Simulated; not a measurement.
# At (hcp): a single-point run

Wanted: a converged single-point run for At (hcp), and a check of what comes out. The structure is shown as the input types it.

Program: an electronic-structure code. Level of theory: DFT r2SCAN, scalar-relativistic, plane waves, PAW. These are calculated values, not measurements.

1 further run of the same task is left out (set aside as unsound or not needed).

## 1. The structure to begin with

It takes space group P6_3/mmc (No. 194, hexagonal). Conventional cell: a = 3.518 Å, b = 3.518 Å, c = 8.463 Å, α = 90.00°, β = 90.00°, γ = 120.00°. At (site symmetry -6m2) is surrounded by 6 At at 3.52 Å.

As a file:

```
At
1.0
     3.51839    0.00000    0.00000
    -1.75920    3.04702    0.00000
     0.00000    0.00000    8.46318
At
2
Direct
  0.33333 0.66667 0.75000
  0.66667 0.33333 0.25000
```

## 2. Input and run

Contents of input.yaml:

```yaml
crystal:
  lattice:
    - [3.51839283797, 1.077350070808e-10, 0.0]
    - [-1.759196419079, 3.047017578122, 0.0]
    - [0.0, 0.0, 8.4631756096]
  atoms:
    - { symbol: At, position: [0.3333333333333, 0.6666666666667, 0.75], spin: 2.0 }
    - { symbol: At, position: [0.6666666666667, 0.3333333333333, 0.25] }
basis:
  ecutwfc: 600
  ecutrho_ratio: 5
kpoints:
  mp_grid: { grid: [14, 14, 6] }
hamiltonian:
  xc: r2scan
scf:
  occupations: { method: gaussian, width: 0.05 }
  max_iter: 80
output:
  forces: true
  stress: true
```

The run is started by

```bash
dft run input.yaml --threads 2 --pin off --max-ram 3072MiB --backend cpu --events-out ev --progress --plain --runs-dir out
```

What happens when this is run?

The run ended at the input check. It says: «inconsistent input (magnetization.spin_polarized): false but per-atom `spin:`, `per_species`, `initial_magnetization`, `magnetic_field`, or `spin_locking` is set»

Starting moments are given, but spin polarisation is off.

Fix: make the spin settings agree.
